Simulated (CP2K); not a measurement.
# SnHClOF2 (SMILES [OH][Sn]([F])([F])[Cl]) at AM1

What is the energy change on altering one bond length of SnHClOF2 at AM1? 

The results are computed with CP2K 2026.2.

8 further runs of the same task are left out: 3 that didn't finish, 5 set aside as unsound or not needed. Runs told in other sessions of the task aren't counted.

## Step 1: The system as given

The species is SnHClOF2 (6 atoms), meant as a singlet with charge 0. As SMILES, `[OH][Sn]([F])([F])[Cl]`. Geometry: relaxed at PBE0-D4/def2-TZVP. This is one conformer, not always the lowest.

Bond lengths: O1–Sn2 1.922 Å, Sn2–F3 1.884 Å, Sn2–F4 1.892 Å, Sn2–Cl5 2.279 Å, O1–H6 0.962 Å. Angles: O1–Sn2–F3 106.5°, O1–Sn2–F4 110.4°, O1–Sn2–Cl5 114.9°, F3–Sn2–F4 106.2°, F3–Sn2–Cl5 110.3°, F4–Sn2–Cl5 108.2°, Sn2–O1–H6 113.6°.

## Step 2: A single-point energy at AM1

The input, molecule.inp:

```
&GLOBAL
 PROJECT molecule
 RUN_TYPE ENERGY
 PRINT_LEVEL MEDIUM
&END

&FORCE_EVAL
 METHOD Quickstep
 &DFT
  CHARGE 0
  MULTIPLICITY 1
  &QS
   METHOD AM1
   EPS_DEFAULT 1.0E-10
   &SE
    &COULOMB
     CUTOFF [angstrom] 50
     RC_RANGE [angstrom] 0
    &END
    &EXCHANGE
     CUTOFF [angstrom] 50
     RC_RANGE [angstrom] 0
    &END
   &END
  &END
  &POISSON
   PERIODIC NONE
   POISSON_SOLVER ANALYTIC
  &END
  &SCF
   SCF_GUESS ATOMIC
   EPS_SCF 1.0E-06
   MAX_SCF 30
   &OT ON
    MINIMIZER DIIS
    PRECONDITIONER FULL_SINGLE_INVERSE
   &END
   &OUTER_SCF
    EPS_SCF 1.0E-06
    MAX_SCF 10
   &END
  &END
  &PRINT
   &MOMENTS
    PERIODIC F
    REFERENCE COM
    MAX_MOMENT 1
   &END
   &MO_CUBES
    NLUMO 5
    NHOMO -1
    WRITE_CUBE F
   &END
   &HIRSHFELD OFF
   &END
  &END
 &END
 &SUBSYS
  &CELL
   ABC [angstrom] 11.3 11.1 11.2
   PERIODIC NONE
  &END
  &COORD
   UNIT bohr
   O     -0.8768329     0.5364932     2.7898027
   Sn     0.4769669    -0.3320249    -0.4677072
   F      3.7463820    -1.6185504     0.1071475
   F     -1.4046334    -2.9991843    -1.9269537
   Cl     0.6224758     2.9113121    -3.2964383
   H     -2.4849899     1.3806339     2.7070327
  &END
  &TOPOLOGY
   &CENTER_COORDINATES
   &END
  &END
 &END
&END
```

On the command line:

```
OMP_NUM_THREADS=1 cp2k.psmp -i molecule.inp -o molecule.out
```

Log:

```text
CP2K| version string:                                       CP2K version 2026.2
[...]
 GLOBAL| Method name                                                        CP2K
[...]
 GLOBAL| Run type                                                         ENERGY
[...]
                             - Atoms:                                          6
[...]
                             - Spherical basis functions:                     21
[...]
 Number of electrons:                                                         32
[...]
     1 OT DIIS     0.80E-01    0.0     0.35832949       -60.6472107396 -6.06E+01
[...]
    12 OT DIIS     0.80E-01    0.0     0.00000067       -64.7536055386 -2.01E-10
  *** SCF run converged in    12 steps ***
  Core-core repulsion energy [eV]:                           2026.86890043048402
  Core Hamiltonian energy [eV]:                             -3007.29353427083925
  Two-electron integral energy [eV]:                        -1563.22116513287460
  Electronic energy [eV]:                                   -3788.90411683727643
  Total energy [eV]:                                        -1762.03521640679242
  Atomic reference energy [eV]:                              1755.83268594852348
  Heat of formation [kcal/mol]:                              -143.03376164425612
[...]
 SE_DIPOLE| Moment [Debye]          1.67259432      -1.05907128      -0.65456499
 SE_DIPOLE| Derivative [a.u.]       0.00000000       0.00000000       0.00000000
 *** WARNING in qs_scf_post_se.F:140 :: Printing of MO cube files not ***
 *** implemented for Semi-Empirical method.                           ***
 ENERGY| Total FORCE_EVAL ( QS ) energy [hartree]            -64.753605538596986
[...]
```

Run time: 0.56 s. Hardware: 1 thread of Arm Neoverse V1, shared host.

## Step 3: The distorted shape

The input, molecule.inp:

```
&GLOBAL
  PROJECT molecule
  RUN_TYPE ENERGY
  PRINT_LEVEL MEDIUM
&END GLOBAL

&FORCE_EVAL
  METHOD QUICKSTEP
  &DFT
    CHARGE 0
    MULTIPLICITY 1
    &QS
      METHOD AM1
      EPS_DEFAULT 1.0E-10
      &SE
        &COULOMB
          CUTOFF [angstrom] 50
          RC_RANGE [angstrom] 0
        &END COULOMB
        &EXCHANGE
          CUTOFF [angstrom] 50
          RC_RANGE [angstrom] 0
        &END EXCHANGE
      &END SE
    &END QS
    &POISSON
      PERIODIC NONE
      POISSON_SOLVER ANALYTIC
    &END POISSON
    &SCF
      SCF_GUESS ATOMIC
      EPS_SCF 1.0E-06
      MAX_SCF 30
      &OT ON
        MINIMIZER DIIS
        PRECONDITIONER FULL_SINGLE_INVERSE
      &END OT
      &OUTER_SCF
        EPS_SCF 1.0E-06
        MAX_SCF 10
      &END OUTER_SCF
    &END SCF
    &PRINT
      &MOMENTS
        PERIODIC F
        REFERENCE COM
        MAX_MOMENT 1
      &END MOMENTS
      &MO_CUBES
        NLUMO 5
        NHOMO -1
        WRITE_CUBE F
      &END MO_CUBES
      &HIRSHFELD OFF
      &END HIRSHFELD
    &END PRINT
  &END DFT
  &SUBSYS
    &CELL
      ABC [angstrom] 12 11.1 11.2
      PERIODIC NONE
    &END CELL
    &COORD
      UNIT bohr
      O      0.4096888    -0.1388174     2.8560187
      Sn     1.7634886    -1.0073355    -0.4014912
      F      5.0329038    -2.2938611     0.1733635
      F     -0.1181117    -3.6744950    -1.8607377
      Cl     1.9089976     2.2360014    -3.2302222
      H     -2.4849899     1.3806339     2.7070327
    &END COORD
    &TOPOLOGY
      &CENTER_COORDINATES
      &END CENTER_COORDINATES
    &END TOPOLOGY
  &END SUBSYS
&END FORCE_EVAL
```

On the command line:

```
OMP_NUM_THREADS=1 cp2k.psmp -i molecule.inp > molecule.out 2>&1
```

Log:

```text
CP2K| version string:                                       CP2K version 2026.2
[...]
 GLOBAL| Method name                                                        CP2K
[...]
 GLOBAL| Run type                                                         ENERGY
[...]
                             - Atoms:                                          6
[...]
                             - Spherical basis functions:                     21
[...]
 Number of electrons:                                                         32
[...]
     1 OT DIIS     0.80E-01    0.0     0.36625083       -60.8918422460 -6.09E+01
[...]
    15 OT DIIS     0.80E-01    0.0     0.00000078       -64.5948731941 -1.16E-10
  *** SCF run converged in    15 steps ***
  Core-core repulsion energy [eV]:                           1990.44485804838791
  Core Hamiltonian energy [eV]:                             -3006.88992087136967
  Two-electron integral energy [eV]:                        -1482.54165365500421
  Electronic energy [eV]:                                   -3748.16074769887155
  Total energy [eV]:                                        -1757.71588965048409
  Atomic reference energy [eV]:                              1755.83268594852348
  Heat of formation [kcal/mol]:                               -43.42771248703797
[...]
 SE_DIPOLE| Moment [Debye]          3.64924873      -2.02423769      -1.54200313
 SE_DIPOLE| Derivative [a.u.]       0.00000000       0.00000000       0.00000000
 *** WARNING in qs_scf_post_se.F:140 :: Printing of MO cube files not ***
 *** implemented for Semi-Empirical method.                           ***
 ENERGY| Total FORCE_EVAL ( QS ) energy [hartree]            -64.594873194109198
[...]
```

It took 0.58 s on 1 thread of Arm Neoverse V1, shared host.

## Step 4: Summary of results

At AM1:

| quantity | value |
| --- | --- |
| first shape: total energy | -64.75361 Eh |
| first shape: dipole moment | 2.09 D |
| first shape: heat of formation | -143.0 kcal/mol |
| distorted shape: total energy | -64.59487 Eh |
| distorted shape: dipole moment | 4.45 D |
| distorted shape: heat of formation | -43.4 kcal/mol |
| energy change with the O1–H6 bond stretched from 0.962 to 1.732 Å | 4.319 eV |

**Reading.** One bond (distorted shape) is far stretched, which a spin-restricted single reference describes badly. With the O1–H6 bond stretched from 0.962 to 1.732 Å the energy rises by 4.32 eV (417 kJ/mol). The first shape isn't relaxed at this level, so the change isn't measured from a minimum. A restricted reference can't describe the breaking bond well at this length.
